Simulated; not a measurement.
# CH4O2SeSi: ladder of methods at one geometry in Python

How do the methods compare on CH4O2SeSi, in result and in cost? The task is a ladder of methods at one geometry, for CH4O2SeSi. SMILES: OC(=[Se])O[SiH3].

Computed with the Python package of the program. The levels of theory stand in the script.

## (1) The system

Bond lengths: O1–C2 1.324 Å, C2–Se3 1.943 Å, C2–O4 1.400 Å, O4–Si5 1.681 Å, O1–H6 1.051 Å, Si5–H7 1.494 Å, Si5–H8 1.449 Å, Si5–H9 1.506 Å. Angles: O1–C2–Se3 120.6°, O1–C2–O4 123.1°, Se3–C2–O4 116.3°, C2–O1–H6 123.4°, C2–O4–Si5 124.2°, O4–Si5–H7 108.3°, O4–Si5–H8 112.0°, O4–Si5–H9 108.7°, H7–Si5–H8 108.5°, H7–Si5–H9 107.4°, H8–Si5–H9 111.7°.

The script holds or builds the structure itself.

## (2) Script

The input, ch4o2sesi_methods.py:

```python
"""CH4O2SeSi at several levels of theory."""

from pathlib import Path

import dft
import numpy as np


def main() -> None:
    geometry_ang = [
        ("O", (-2.0741, 1.1543, 0.5212)),
        ("C", (-0.8712, 0.6133, 0.4027)),
        ("Se", (0.4976, 0.9466, 1.7402)),
        ("O", (-0.5034, -0.2058, -0.672)),
        ("Si", (0.995, -0.9537, -0.8191)),
        ("H", (-2.3341, 1.8221, 1.2897)),
        ("H", (2.0451, 0.1068, -0.879)),
        ("H", (1.084, -1.7589, -2.021)),
        ("H", (1.2494, -1.771, 0.4201)),
    ]
    molecule = dft.Crystal.molecule()
    for symbol, xyz in geometry_ang:
        molecule = molecule.atom(symbol, xyz)

    base = molecule.calculation().basis(gaussian="def2-SVP")

    print("functional    E (Ha)        dipole (D)   HOMO (eV)  LUMO (eV)")
    for name in ["r2scan", "lda", "pbe0", "hf"]:
        summary = base.functional(name).forces().orbitals().run(threads=1, pin="off", runs_dir="runs").report
        lines = Path(summary["orbitals_path"]).read_text().splitlines()
        field_of = lambda key: [line.split("=")[1].strip() for line in lines if line.startswith(key)]
        orbitals = [(27.211386 * float(e), s, float(n)) for e, s, n in zip(field_of("Ene="), field_of("Spin="), field_of("Occup="))]
        homo = max(e for e, _, n in orbitals if n > 0.5)
        lumo = min(e for e, _, n in orbitals if n < 0.5)
        dipole = 4.803205 * np.linalg.norm(summary["charge_distribution"]["dipole_moment_e_ang"])
        print(f"{name:10s} {summary['free_energy_ev'] / 27.211386246:14.6f} {dipole:9.3f} {homo:11.3f} {lumo:10.3f}")


if __name__ == "__main__":
    main()
```

## (3) The input behind the calls

The package turns the script's settings into the engine's input (first run):

```yaml
crystal:
  periodic: [false, false, false]
  atoms:
    - { symbol: O, position_ang: [-2.0741, 1.1543, 0.5212] }
    - { symbol: C, position_ang: [-0.8712, 0.6133, 0.4027] }
    - { symbol: Se, position_ang: [0.4976, 0.9466, 1.7402] }
    - { symbol: O, position_ang: [-0.5034, -0.2058, -0.672] }
    - { symbol: Si, position_ang: [0.995, -0.9537, -0.8191] }
    - { symbol: H, position_ang: [-2.3341, 1.8221, 1.2897] }
    - { symbol: H, position_ang: [2.0451, 0.1068, -0.879] }
    - { symbol: H, position_ang: [1.084, -1.7589, -2.021] }
    - { symbol: H, position_ang: [1.2494, -1.771, 0.4201] }
basis:
  gaussian:
    orbitals: def2-SVP
hamiltonian:
  xc: r2scan
output:
  orbitals: {}
  forces: true
```

## (4) Running it

The run is started by

```sh
> python ch4o2sesi_methods.py
```

Standard output:

```text
functional    E (Ha)        dipole (D)   HOMO (eV)  LUMO (eV)
r2scan       -2881.334622     1.997      -5.195     -2.378
lda          -2875.446819     1.818      -5.050     -2.590
pbe0         -2880.846149     1.895      -6.104     -1.616
hf           -2878.134589     2.139      -8.672      2.208
```

Run time: 35 s. Hardware: 1 thread of Arm Neoverse N1, shared host; peak memory 0.34 GiB.

## (5) What changed from run to run

The engine's inputs for the other runs:

Run 2, against run 1:

```diff
@@ -17 +17 @@
-  xc: r2scan
+  xc: lda
```

Run 3, against run 1:

```diff
@@ -17 +17 @@
-  xc: r2scan
+  xc: pbe0
```

Run 4, against run 1:

```diff
@@ -17 +17 @@
-  xc: r2scan
+  xc: hf
```

## (6) What each run gave

One row for each of the 4 runs:

| run | functional | energy (eV) | SCF cycles | CPU time (s) |
| --- | --- | --- | --- | --- |
| 1 | r2scan | -78405.1093 | 18 | 14 |
| 2 | lda | -78244.8940 | 19 | 3.9 |
| 3 | pbe0 | -78391.8173 | 18 | 10 |
| 4 | hf | -78318.0320 | 12 | 5.3 |

Totals hang on method, basis and potentials, so only like runs compare.

The fields below are those of run 1.

## (7) Orbitals and fields

The fields below are evaluated on a grid from the run's orbitals.

Frontier orbitals at r2SCAN/def2-SVP, with the share of their density that lies nearest to each atom:

| orbital | energy (eV) | lies on |
| --- | --- | --- |
| HOMO-1 | -5.81 | Se3 71 %; C2 14 %; O1 7 % |
| HOMO | -5.20 | Se3 83 % |
| LUMO | -2.38 | C2 48 %; Se3 25 %; O1 13 % |

ELF in a plane through or near 7 of the atoms.

Ten even steps from '0' (0.00) to '9' (1.00):
```
0000000000000000000000000000
0000000000000000000000000000
0000000000001111122210000000
0000000000003555666641000000
0000000000016884358874000000
0000000000016873537985000000
0000000001004864536873000000
0000000023211662126510000000
0000000133320125763001100000
0000000112302116563168860000
0000047836717776328789971000
0000499991138448466267730000
0000799999337567227884100000
0000599998116886016873000000
0000189996003664004651000000
0000026883000221000110000000
0000000000000000000000000000
0000000000000000000000000000
0000000000000000000000000000
0000000000000000000000000000
```
The map spans 11.7 Å across and 8.8 Å up, centred on the molecule. Atoms in the plane (x, y in Å): O1 (2.3, -0.7), C2 (1.1, -0.2), Se3 (1.0, 1.8), O4 (-0.1, -0.9), Si5 (-1.6, -0.1), H6 (3.2, -0.2), H8 (-2.7, -1.1).

On the surface of density 0.002 e/bohr³ the electrostatic potential runs from -0.94 to 3.26 V.

## (8) Outcome

| quantity | value |
| --- | --- |
| runs compared | 4 |
| HOMO-LUMO gap of the mean field (r2SCAN/def2-SVP) | 2.82 eV |

In words: All 4 runs converged, in 12 to 19 cycles. Reading the output:
- The geometry is a force-field or estimated start, not a minimum of this method, and the basis set is short of its limit. A lower total doesn't mark the better method: functionals have no common bound, and MP2 and coupled cluster aren't variational.
- Levels such as HOMO and LUMO are orbital energies: with these approximate functionals they aren't the ionisation energy and electron affinity, and their gap isn't the fundamental gap.
